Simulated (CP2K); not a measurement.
**SnTe (SMILES [Sn][Te]): GFN1-xTB**

What is the vertical electron affinity of SnTe at GFN1-xTB? 

The results are computed with CP2K 2026.2.

6 further runs of the same task are left out: 4 that didn't finish, 2 set aside as unsound or not needed.

### Step 1. The system as given

SnTe has 2 atoms, charge 0, and is taken as a singlet. As SMILES, `[Sn][Te]`. Geometry: relaxed at PBE0-D4/def2-TZVP.

Bond lengths: Sn1–Te2 2.518 Å.

### Step 2. A single-point energy at GFN1-xTB

Contents of gas.inp:

```
&GLOBAL
  PROJECT gas
  RUN_TYPE ENERGY
  PRINT_LEVEL MEDIUM
&END GLOBAL

&FORCE_EVAL
  METHOD Quickstep
  &DFT
    &QS
      METHOD XTB
      EPS_DEFAULT 1.0E-10
      &XTB
        GFN_TYPE 1
        CHECK_ATOMIC_CHARGES F
      &END XTB
    &END QS
    &POISSON
      PERIODIC NONE
      POISSON_SOLVER ANALYTIC
    &END POISSON
    &SCF
      SCF_GUESS ATOMIC
      EPS_SCF 1.0E-06
      MAX_SCF 150
      &DIAGONALIZATION
        ALGORITHM STANDARD
      &END DIAGONALIZATION
      &MIXING
        METHOD BROYDEN_MIXING
        ALPHA 0.4
        NBUFFER 8
      &END MIXING
    &END SCF
    &PRINT
      &MOMENTS
        PERIODIC F
        REFERENCE COM
        MAX_MOMENT 1
      &END MOMENTS
      &MO ON
        ENERGIES T
        OCCUPATION_NUMBERS T
        NDIGITS 6
        &EACH
          QS_SCF 0
        &END EACH
        ADD_LAST NUMERIC
      &END MO
      &HIRSHFELD OFF
      &END HIRSHFELD
    &END PRINT
  &END DFT
  &SUBSYS
    &CELL
      ABC 12 12 14.5
      PERIODIC NONE
    &END CELL
    &COORD
      Sn     6.000000     6.000000     5.991055
      Te     6.000000     6.000000     8.508945
    &END COORD
  &END SUBSYS
&END FORCE_EVAL
```

Run with:

```console
OMP_NUM_THREADS=1 cp2k.psmp -i gas.inp -o gas.out
```

The log of the run (excerpt; [...] marks lines left out):

```text
CP2K| version string:                                       CP2K version 2026.2
[...]
 GLOBAL| Method name                                                        CP2K
[...]
 GLOBAL| Run type                                                         ENERGY
[...]
                             - Atoms:                                          2
[...]
                             - Spherical basis functions:                     18
[...]
 Number of electrons:                                                         10
[...]
     1 NoMix/Diag. 0.40E+00    0.0     1.41019190        -6.2100768667 -6.21E+00
[...]
    19 Broy./Diag. 0.40E+00    0.0     0.00000029        -6.2651446324 -5.27E-07
  *** SCF run converged in    19 steps ***
[...]
 TB_DIPOLE| Moment [Debye]          0.00000000       0.00000000      -1.49699003
 TB_DIPOLE| Derivative [a.u.]       0.00000000       0.00000000       0.00000000
[...]
 ENERGY| Total FORCE_EVAL ( QS ) energy [hartree]             -6.265144632367146
[...]
```

Wall time 0.26 s (1 thread of Arm Neoverse V2, shared host).

### Step 3. The doublet anion

Contents of mol.inp:

```
&FORCE_EVAL
    METHOD QS
    &DFT
        CHARGE -1
        MULTIPLICITY 2
        UKS T
        &QS
            METHOD XTB
            EPS_DEFAULT 1.0E-10
            &XTB
                GFN_TYPE 1
                CHECK_ATOMIC_CHARGES F
            &END XTB
        &END QS
        &POISSON
            PERIODIC NONE
            POISSON_SOLVER ANALYTIC
        &END POISSON
        &SCF
            SCF_GUESS ATOMIC
            EPS_SCF 1.0E-06
            MAX_SCF 40
            &OT
                MINIMIZER CG
                PRECONDITIONER FULL_SINGLE_INVERSE
            &END OT
            &OUTER_SCF
                EPS_SCF 1.0E-06
                MAX_SCF 10
            &END OUTER_SCF
        &END SCF
        &PRINT
            &MOMENTS
                PERIODIC F
                REFERENCE COM
                MAX_MOMENT 1
            &END MOMENTS
            &MO_CUBES
                NLUMO 3
                NHOMO -1
                WRITE_CUBE F
            &END MO_CUBES
            &HIRSHFELD OFF
            &END HIRSHFELD
        &END PRINT
    &END DFT
    &SUBSYS
        &CELL
            ABC 12 12 14.5
            PERIODIC NONE
        &END CELL
        &COORD
            Sn     6.000000     6.000000     5.991055
            Te     6.000000     6.000000     8.508945
        &END COORD
    &END SUBSYS
&END FORCE_EVAL

&GLOBAL
    PROJECT_NAME mol
    RUN_TYPE ENERGY
    PRINT_LEVEL MEDIUM
&END GLOBAL
```

Run with:

```console
OMP_NUM_THREADS=1 cp2k.psmp -i mol.inp > mol.out 2>&1
```

The log of the run (excerpt; [...] marks lines left out):

```text
CP2K| version string:                                       CP2K version 2026.2
[...]
 GLOBAL| Method name                                                        CP2K
[...]
 GLOBAL| Run type                                                         ENERGY
[...]
                             - Atoms:                                          2
[...]
                             - Spherical basis functions:                     18
[...]
 Number of electrons:                                                          6
[...]
     1 OT CG       0.80E-01    0.0     0.03496797        -6.3874233965 -6.39E+00
[...]
    13 OT CG       0.12E+00    0.0     0.00000052        -6.4019608603 -3.27E-11
  *** SCF run converged in    13 steps ***
[...]
 TB_DIPOLE| Moment [Debye]          0.00000000       0.00000000      -0.57628124
 TB_DIPOLE| Derivative [a.u.]       0.00000000       0.00000000       0.00000000
[...]
 ENERGY| Total FORCE_EVAL ( QS ) energy [hartree]             -6.401960860305083
[...]
```

It took 0.46 s on 1 thread of Arm Neoverse V2, shared host.

### Step 4. Summary of results

At GFN1-xTB:

| quantity | value |
| --- | --- |
| singlet SnTe: total energy | -6.26514 Eh |
| singlet SnTe: dipole moment (from atomic charges alone) | 1.50 D |
| singlet SnTe: HOMO energy | -9.92 eV |
| singlet SnTe: dispersion energy | -1.46 kJ/mol |
| doublet anion: total energy | -6.40196 Eh |
| doublet anion: HOMO energy (highest over α and β) | -0.24 eV |
| doublet anion: dispersion energy | -1.46 kJ/mol |
| vertical electron affinity (to the doublet anion) | 3.723 eV |

**Reading.** At fixed nuclei the extra electron is bound by 3.72 eV (86 kcal/mol). A minimal valence basis can't be trusted even for the sign of an electron affinity. No empirical shift is applied, and without it xTB methods put this difference several eV too high. The dipole (singlet SnTe) comes from point charges on the atoms alone, without atomic dipoles, so it is partial.
